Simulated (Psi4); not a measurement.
# GeH3Cl (chlorogermane) at CCSD(T)/def2-TZVP

What is the energy change on altering one bond length of GeH3Cl (chlorogermane) at CCSD(T)/def2-TZVP? 

The results are computed with Psi4 1.11.

### 1 The structure to begin with

The species is GeH3Cl (5 atoms), meant as a singlet with charge 0. As SMILES, `[Cl][GeH3]`. The shape is that of a PBE0-D4/def2-TZVP optimisation.

Bond lengths: Cl1–Ge2 2.155 Å, Ge2–H3 1.532 Å, Ge2–H4 1.532 Å, Ge2–H5 1.532 Å. Angles: Cl1–Ge2–H3 107.1°, Cl1–Ge2–H4 107.1°, Cl1–Ge2–H5 107.1°, H3–Ge2–H4 111.7°, H3–Ge2–H5 111.7°, H4–Ge2–H5 111.7°.

### 2 The energy at CCSD(T)/def2-TZVP

Input file clgeh3.xyz:

```xyz
5
ClGeH3
Cl    -1.875800    -0.025100     0.641300
Ge     0.161800    -0.013900    -0.060600
H      0.160400     0.656200    -1.438100
H      0.619000    -1.473700    -0.140600
H      0.984500     0.782900     0.956700
```

Input file job.py:

```python
import psi4

psi4.set_memory('1600 MB')
psi4.set_num_threads(1)
psi4.set_output_file('psi4.out', False)

with open('clgeh3.xyz') as f:
    atoms = ''.join(f.readlines()[2:])
m = psi4.geometry('0 1\n' + atoms + 'symmetry c1')

psi4.set_options({
    'puream': True,
    'e_convergence': 1e-09,
    'd_convergence': 1e-08,
    'scf_type': 'pk',
    'num_frozen_docc': 14,
})

result = psi4.energy('ccsd(t)/def2-TZVP', molecule=m)
print(f'total energy {result:.8f} hartree = {result * 27.211386:.5f} eV')
```

Launch:

```sh
$ python job.py
```

psi4.out:

```text
[...]
  Running in c1 symmetry.
[...]
  Nuclear repulsion =  176.393821920947829
[...]
  Multiplicity = 1
[...]
  Nalpha       = 26
  Nbeta        = 26
[...]
    Number of basis functions: 103
[...]
   @RHF iter   1: -2535.40232027022785   -2.76894e+00   2.64910e-02 ADIIS/DIIS
[...]
   @RHF iter  11: -2536.66235942331514   -1.86446e-11   9.17053e-09 DIIS
[...]
    Orbital Energies [Eh]
    ---------------------
    Doubly Occupied:
       1A   -405.269153     2A   -104.817083     3A    -52.176265
       4A    -46.264573     5A    -46.263562     6A    -46.263561
       7A    -10.546228     8A     -8.012903     9A     -8.011809
      10A     -8.011809    11A     -7.220861    12A     -5.198268
      13A     -5.195526    14A     -5.195526    15A     -1.674188
      16A     -1.671168    17A     -1.671168    18A     -1.666409
      19A     -1.666409    20A     -1.079329    21A     -0.740231
      22A     -0.518609    23A     -0.518598    24A     -0.506640
      25A     -0.443040    26A     -0.443035
[...]
  @RHF Final Energy: -2536.66235942331514
   => Energetics <=
    Nuclear Repulsion Energy =            176.3938219209478291
    One-Electron Energy =               -3884.0204580227705264
    Two-Electron Energy =                1170.9642766785077583
    Total Energy =                      -2536.6623594233151380
[...]
 Multipole Moments:
 ------------------------------------------------------------------------------------
     Multipole            Electronic (a.u.)      Nuclear  (a.u.)        Total (a.u.)
 ------------------------------------------------------------------------------------
 L = 1.  Multiply by 2.5417464519 to convert [e a0] to [Debye]
 Dipole X            :          2.4108992           -1.6106042            0.8002950
 Dipole Y            :          0.0131405           -0.0087801            0.0043604
 Dipole Z            :         -0.8307956            0.5550220           -0.2757736
 Magnitude           :                                                    0.8464881
[...]
      * MP2 total energy                      = -2537.102455871523034
[...]
      * CCSD total energy                     = -2537.133248756666489
[...]
      * CCSD(T) total energy                  = -2537.150118091466084
```

On the terminal:

```text
total energy -2537.15011809 hartree = -69039.37120 eV
```

Run time: 62 s. Hardware: 1 thread of Intel Xeon Platinum 8259CL at 2.50GHz (Skylake/Cascade Lake), shared host; peak memory 0.86 GiB.

### 3 The distorted shape at the same level

Input file input.in:

```
memory 1600 MB

molecule system {
  0 1
  Cl    -2.863033    -0.981253    -0.579451
  Ge    -0.825433    -0.970053    -1.281351
  H     -0.826833    -0.299953    -2.658851
  H     -0.368233    -2.429853    -1.361351
  H      0.984500     0.782900     0.956700
  symmetry c1
}

set basis def2-TZVP
set puream true
set e_convergence 1e-09
set d_convergence 1e-08
set scf_type pk
set num_frozen_docc 14

energy("ccsd(t)")
```

Launch:

```sh
$ psi4 -i input.in -o input.out -n 1
```

input.out:

```text
[...]
  Running in c1 symmetry.
[...]
  Nuclear repulsion =  169.187762818737468
[...]
  Multiplicity = 1
[...]
  Nalpha       = 26
  Nbeta        = 26
[...]
    Number of basis functions: 103
[...]
   @RHF iter   1: -2534.81858186419640   -2.58792e+00   2.73201e-02 DIIS/ADIIS
[...]
   @RHF iter  13: -2536.46717233401068   -1.81899e-12   3.33919e-09 DIIS
[...]
    Orbital Energies [Eh]
    ---------------------
    Doubly Occupied:
       1A   -405.331350     2A   -104.852355     3A    -52.236236
       4A    -46.324992     5A    -46.323762     6A    -46.322893
       7A    -10.580634     8A     -8.047199     9A     -8.046092
      10A     -8.046011    11A     -7.279094    12A     -5.255993
      13A     -5.253992    14A     -5.251833    15A     -1.731311
      16A     -1.729874    17A     -1.726846    18A     -1.724759
      19A     -1.723060    20A     -1.109100    21A     -0.746395
      22A     -0.551593    23A     -0.537146    24A     -0.495393
      25A     -0.473048    26A     -0.301285
[...]
  @RHF Final Energy: -2536.46717233401068
   => Energetics <=
    Nuclear Repulsion Energy =            169.1877628187374683
    One-Electron Energy =               -3867.3053797500733708
    Two-Electron Energy =                1161.6504445973250768
    Total Energy =                      -2536.4671723340106837
[...]
 Multipole Moments:
 ------------------------------------------------------------------------------------
     Multipole            Electronic (a.u.)      Nuclear  (a.u.)        Total (a.u.)
 ------------------------------------------------------------------------------------
 L = 1.  Multiply by 2.5417464519 to convert [e a0] to [Debye]
 Dipole X            :          0.4812069           -0.6186282           -0.1374213
 Dipole Y            :         -1.6974936            0.9519667           -0.7455269
 Dipole Z            :         -2.9570077            1.7816380           -1.1753697
 Magnitude           :                                                    1.3986383
[...]
      * MP2 total energy                      = -2536.929675816460986
[...]
      * CCSD total energy                     = -2536.989040169360578
[...]
      * CCSD(T) total energy                  = -2537.020525917008399
[...]
```

It took 71 s on 1 thread of Intel Xeon Platinum 8259CL at 2.50GHz (Skylake/Cascade Lake), shared host; peak memory 0.86 GiB.

### 4 Summary of results

Level: CCSD(T)/def2-TZVP, 14 core orbitals frozen.

| quantity | value |
| --- | --- |
| first shape: total energy | -2537.15012 Eh |
| first shape: HOMO energy (Hartree–Fock orbitals) | -12.06 eV |
| first shape: LUMO energy (Hartree–Fock orbitals) | 3.08 eV |
| first shape: HOMO–LUMO gap (Hartree–Fock orbitals) | 15.13 eV |
| first shape: correlation energy (14 core orbitals frozen) | -487.8 mEh |
| first shape: (T) correction | -16.87 mEh |
| first shape: T1 diagnostic | 0.010 |
| distorted shape: total energy | -2537.02053 Eh |
| distorted shape: HOMO energy (Hartree–Fock orbitals) | -8.20 eV |
| distorted shape: LUMO energy (Hartree–Fock orbitals) | -1.62 eV |
| distorted shape: HOMO–LUMO gap (Hartree–Fock orbitals) | 6.58 eV |
| distorted shape: correlation energy (14 core orbitals frozen) | -553.4 mEh |
| distorted shape: (T) correction | -31.49 mEh |
| distorted shape: T1 diagnostic | 0.038 |
| energy change with the Ge2–H5 bond stretched from 1.532 to 3.370 Å | 3.526 eV |

In words: One bond (distorted shape) is far stretched, which a spin-restricted single reference describes badly; perturbation theory on it can break down and give far too much correlation. With the Ge2–H5 bond stretched from 1.532 to 3.370 Å the energy rises by 3.53 eV (340 kJ/mol). The first shape isn't relaxed at this level, so the change isn't measured from a minimum. A restricted reference can't describe the breaking bond well at this length. The triples (first shape) make up 3.5 % of the correlation energy. The T1 diagnostic (distorted shape) of 0.038 is above the customary mark for such species, so a single reference may not serve. The triples (distorted shape) make up 5.7 % of the correlation energy.
